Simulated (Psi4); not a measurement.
# ZnH2 (SMILES [ZnH2]): levels of theory compared

Wanted: a comparison of 6 runs (HF/def2-SVP, r2SCAN-3c/def2-mTZVPP, MP2/6-31G, CC3/3-21G, CCSD/cc-pVDZ-DK) of ZnH2. 

The calculation is run with Psi4 1.11.

9 further runs of the same task are left out: 3 that didn't finish, 6 set aside as unsound or not needed.

## 1. The system as given

The species is ZnH2 (3 atoms), meant as a singlet with charge 0. SMILES: `[ZnH2]`. The coordinates come from a PBE0-D4/def2-TZVP relaxation.

Bond lengths: Zn1–H2 1.544 Å, Zn1–H3 1.544 Å. Angles: H2–Zn1–H3 180.0°.

## 2. A single-point energy at HF/def2-SVP (run 1)

h2zn.xyz

```xyz
3
H2Zn
Zn    -0.003700    -0.021600    -0.004400
H      0.590600     1.324200     0.465500
H     -0.597900    -1.367400    -0.474400
```

run.py

```python
import psi4

psi4.set_memory('1600 MB')
psi4.set_num_threads(1)
psi4.set_output_file('output.dat', False)

with open('h2zn.xyz') as f:
    atoms = ''.join(f.readlines()[2:])
mol = psi4.geometry('0 1\n' + atoms + 'symmetry c1')

psi4.set_options({
    'reference': 'rhf',
    'puream': True,
    'e_convergence': 1e-09,
    'd_convergence': 1e-08,
    'scf_type': 'pk',
})

e, wfn = psi4.energy("hf/def2-SVP", molecule=mol, return_wfn=True)
psi4.oeprop(wfn, "WIBERG_LOWDIN_INDICES", "MULLIKEN_CHARGES", "DIPOLE", title="HF")
print('E =', round(e, 9))
for k, v in sorted(psi4.core.scalar_variables().items()):
    print(f'{k:45s} {v:18.10f}')
```

The run is started by

```console
$ python run.py
```

output.dat:

```text
[...]
  Running in c1 symmetry.
[...]
  Nuclear repulsion =   20.729909730469121
[...]
  Multiplicity = 1
[...]
  Nalpha       = 16
  Nbeta        = 16
[...]
    Number of basis functions: 41
[...]
   @RHF iter   1: -1777.26767189432212   -2.87940e+00   4.92646e-02 ADIIS/DIIS
[...]
   @RHF iter  10: -1778.68215827894528   -4.54747e-13   1.58012e-09 DIIS
[...]
    Orbital Energies [Eh]
    ---------------------
    Doubly Occupied:
       1A   -353.305637     2A    -44.376643     3A    -38.953774
       4A    -38.953774     5A    -38.950532     6A     -5.655501
       7A     -3.862570     8A     -3.862570     9A     -3.858937
      10A     -0.807934    11A     -0.807934    12A     -0.802421
      13A     -0.801275    14A     -0.801275    15A     -0.458202
      16A     -0.393111
[...]
  @RHF Final Energy: -1778.68215827894528
   => Energetics <=
    Nuclear Repulsion Energy =             20.7299097304691209
    One-Electron Energy =               -2525.5199543622384226
    Two-Electron Energy =                 726.1078863528240390
    Total Energy =                      -1778.6821582789452805
[...]
 Multipole Moments:
 ------------------------------------------------------------------------------------
     Multipole            Electronic (a.u.)      Nuclear  (a.u.)        Total (a.u.)
 ------------------------------------------------------------------------------------
 L = 1.  Multiply by 2.5417464519 to convert [e a0] to [Debye]
 Dipole X            :         -0.0001627            0.0000883           -0.0000744
 Dipole Y            :         -0.0001913            0.0001038           -0.0000875
 Dipole Z            :         -0.0000148            0.0000078           -0.0000070
 Magnitude           :                                                    0.0001151
[...]
  Mulliken Charges: (a.u.)
   Center  Symbol    Alpha    Beta     Spin     Total
       1    ZN    14.69177 14.69177  0.00000  0.61647
       2     H     0.65412  0.65412  0.00000 -0.30823
       3     H     0.65412  0.65412  0.00000 -0.30823
   Total alpha = 16.00000, Total beta = 16.00000, Total charge = -0.00000
  Wiberg Bond Indices using Orthogonal Lowdin Orbitals:
[...]
```

On the terminal:

```text
E = -1778.682158279
CURRENT ENERGY                                  -1778.6821582789
CURRENT REFERENCE ENERGY                        -1778.6821582789
DD SOLVATION ENERGY                                 0.0000000000
HF KINETIC ENERGY                                1778.2463956601
HF POTENTIAL ENERGY                             -3556.9285539391
HF TOTAL ENERGY                                 -1778.6821582789
HF VIRIAL RATIO                                     2.0002450519
NUCLEAR REPULSION ENERGY                           20.7299097305
ONE-ELECTRON ENERGY                             -2525.5199543622
PCM POLARIZATION ENERGY                             0.0000000000
PE ENERGY                                           0.0000000000
SCF ITERATION ENERGY                            -1778.6821582789
SCF ITERATIONS                                     10.0000000000
SCF TOTAL ENERGY                                -1778.6821582789
TWO-ELECTRON ENERGY                               726.1078863528
```

Run time: 1.4 s. Hardware: 1 thread of Intel Xeon 6975P-C (Granite Rapids), shared host; peak memory 0.21 GiB.

## 3. The charge distribution at r2SCAN-3c/def2-mTZVPP (density fitting) (run 2)

calc.py

```python
import psi4

psi4.set_memory(1600000000)
psi4.set_num_threads(1)
psi4.set_output_file('h2zn.out', False)

m = psi4.geometry("""
0 1
Zn    -0.00699199    -0.04081808    -0.00831479
H      1.11607225     2.50237533     0.87966751
H     -1.12986725    -2.58401150    -0.89648607
units bohr
no_reorient
no_com
""")

result, w = psi4.energy('r2scan-3c', return_wfn=True)
psi4.oeprop(w, 'LOWDIN_CHARGES', 'DIPOLE', title='R2SCAN-3C')
print(f'r2scan-3c energy: {result:.10f} Eh')
```

The run is started by

```console
$ python calc.py
```

h2zn.out:

```text
[...]
  Running in c1 symmetry.
[...]
  Nuclear repulsion =   20.729909765086557
[...]
  Multiplicity = 1
[...]
  Nalpha       = 16
  Nbeta        = 16
[...]
    Number of basis functions: 43
[...]
   @DF-RKS iter   1: -1777.86510144087583   -1.76160e-01   9.80829e-02 DIIS/ADIIS
[...]
   @DF-RKS iter   9: -1780.52807260919803   -1.76556e-09   2.82051e-07 DIIS
[...]
    Orbital Energies [Eh]
    ---------------------
    Doubly Occupied:
       1A   -346.702340     2A    -42.033460     3A    -36.984554
       4A    -36.984554     5A    -36.981896     6A     -4.768988
       7A     -3.145055     8A     -3.145055     9A     -3.137994
      10A     -0.443445    11A     -0.419511    12A     -0.419511
      13A     -0.414937    14A     -0.414937    15A     -0.305242
      16A     -0.249165
[...]
  @DF-RKS Final Energy: -1780.52807260919803
   => Energetics <=
    Nuclear Repulsion Energy =             20.7299097650865569
    One-Electron Energy =               -2524.9150138973759567
    Two-Electron Energy =                 795.5002053316001138
    DFT Exchange-Correlation Energy =     -71.8466091867298076
    Empirical Dispersion Energy =           0.0034353782208837
    VV10 Nonlocal Energy =                  0.0000000000000000
    Total Energy =                      -1780.5280726091980341
[...]
 Multipole Moments:
 ------------------------------------------------------------------------------------
     Multipole            Electronic (a.u.)      Nuclear  (a.u.)        Total (a.u.)
 ------------------------------------------------------------------------------------
 L = 1.  Multiply by 2.5417464519 to convert [e a0] to [Debye]
 Dipole X            :          0.2234991           -0.2235547           -0.0000556
 Dipole Y            :          1.3061775           -1.3061786           -0.0000011
 Dipole Z            :          0.2663170           -0.2662623            0.0000547
 Magnitude           :                                                    0.0000780
[...]
```

Standard output:

```text
r2scan-3c energy: -1780.5280726092 Eh
```

Wall time 4.2 s (1 thread of Intel Xeon 6975P-C (Granite Rapids), shared host); peak memory 0.39 GiB.

Atomic charges (e):

| atom | Löwdin |
| --- | --- |
| Zn1 | +0.307 |
| H2 | -0.153 |
| H3 | -0.153 |

Runs 3 to 5 aren't shown in full; the table further down has their settings and results.

## 4. The energy at CCSD/cc-pVDZ-DK (sfX2C, density fitting, density fitting for correlation) (run 6)

h2zn.xyz is that of step 2.

run.py

```python
import numpy as np
from ase.calculators.psi4 import Psi4
from ase.io import read

mol = read('h2zn.xyz')
calc = Psi4(atoms=mol, method='ccsd', basis='cc-pVDZ-DK', memory='1600MB', num_threads=1, charge=0, multiplicity=1, label='calc')
calc.psi4.set_options({'scf_type': 'df', 'freeze_core': True, 'cc_type': 'df', 'relativistic': 'x2c'})
mol.calc = calc

print(f'energy: {mol.get_potential_energy():.6f} eV')
```

The run is started by

```console
$ python run.py
```

calc.dat:

```text
[...]
  Running in c1 symmetry.
[...]
  Nuclear repulsion =   20.729909730469121
[...]
  Multiplicity = 1
[...]
  Nalpha       = 16
  Nbeta        = 16
[...]
    Number of basis functions: 53
[...]
    WARNING: The X2C and Dirac Hamiltonians have substatially different eigenvalues!
             This is probably caused by the recontraction of the basis set.
[...]
   @DF-RHF iter   1: -1793.36283073736035   -2.00410e+00   6.52862e-02 DIIS/ADIIS
[...]
   @DF-RHF iter  12: -1795.39637439443118    1.13687e-12   2.13370e-09 DIIS
[...]
    Orbital Energies [Eh]
    ---------------------
    Doubly Occupied:
       1A   -357.576372     2A    -45.360184     3A    -39.169722
       4A    -39.169722     5A    -39.166201     6A     -5.828400
       7A     -3.909659     8A     -3.909659     9A     -3.906830
      10A     -0.798048    11A     -0.798048    12A     -0.793789
      13A     -0.790372    14A     -0.790372    15A     -0.468363
      16A     -0.399451
[...]
  @DF-RHF Final Energy: -1795.39637439443118
   => Energetics <=
    Nuclear Repulsion Energy =             20.7299097304691209
    One-Electron Energy =               -2546.5821892636304256
    Two-Electron Energy =                 730.4559051387302588
    Total Energy =                      -1795.3963743944311773
[...]
 Multipole Moments:
 ------------------------------------------------------------------------------------
     Multipole            Electronic (a.u.)      Nuclear  (a.u.)        Total (a.u.)
 ------------------------------------------------------------------------------------
 L = 1.  Multiply by 2.5417464519 to convert [e a0] to [Debye]
 Dipole X            :         -0.0001662            0.0000966           -0.0000697
 Dipole Y            :         -0.0000011            0.0000000           -0.0000011
 Dipole Z            :          0.0001654           -0.0000966            0.0000688
 Magnitude           :                                                    0.0000979
[...]
      * MP2 total energy:                 -1795.873525821506
[...]
      * CCSD total energy:                -1795.840837845592
[...]
```

On the terminal:

```text
energy: -48867.318277 eV
```

Wall time 9.9 s (1 thread of Intel Xeon 6975P-C (Granite Rapids), shared host); peak memory 1 GiB.

## 5. All runs side by side

| run | level | task | integrals | energy (Eh) | HOMO energy (eV) | LUMO energy (eV) | HOMO–LUMO gap (eV) | wall time |
| --- | --- | --- | --- | --- | --- | --- | --- | --- |
| 1 | HF/def2-SVP | energy | pk | -1778.682158 | -10.70 | 3.09 | 13.79 | 1.4 s |
| 2 | r2SCAN-3c/def2-mTZVPP (density fitting) | properties | df | -1780.528073 | -6.78 | 0.58 | 7.36 | 4.2 s |
| 3 | MP2/6-31G | energy | pk | -1778.855229 | -10.74 | 1.59 | 12.33 | 1.4 s |
| 4 | CC3/3-21G | energy | pk | -1770.451234 | -10.64 | 1.39 | 12.03 | 3.6 s |
| 5 | CCSD/cc-pVDZ-DK (density fitting, density fitting for correlation) | energy | df | -1770.216769 | -10.86 | 1.46 | 12.33 | 9.3 s |
| 6 | CCSD/cc-pVDZ-DK (sfX2C, density fitting, density fitting for correlation) | energy | df | -1795.840838 | -10.87 | 1.48 | 12.35 | 9.9 s |

## 6. Summary of results

```
                                          quantity           value
                               run 6: total energy  -1795.84084 Eh
        run 6: HOMO energy (Hartree–Fock orbitals)       -10.87 eV
        run 6: LUMO energy (Hartree–Fock orbitals)         1.48 eV
      run 6: HOMO–LUMO gap (Hartree–Fock orbitals)        12.35 eV
run 6: correlation energy (9 core orbitals frozen)      -444.5 mEh
                              run 6: T1 diagnostic           0.018
```

In words: Some runs of one species differ in core potentials or relativity; totals across that change don't compare. In run 5 relativity is left out where basis or elements ask for it. All runs together took 30 s, the longest 9.9 s.
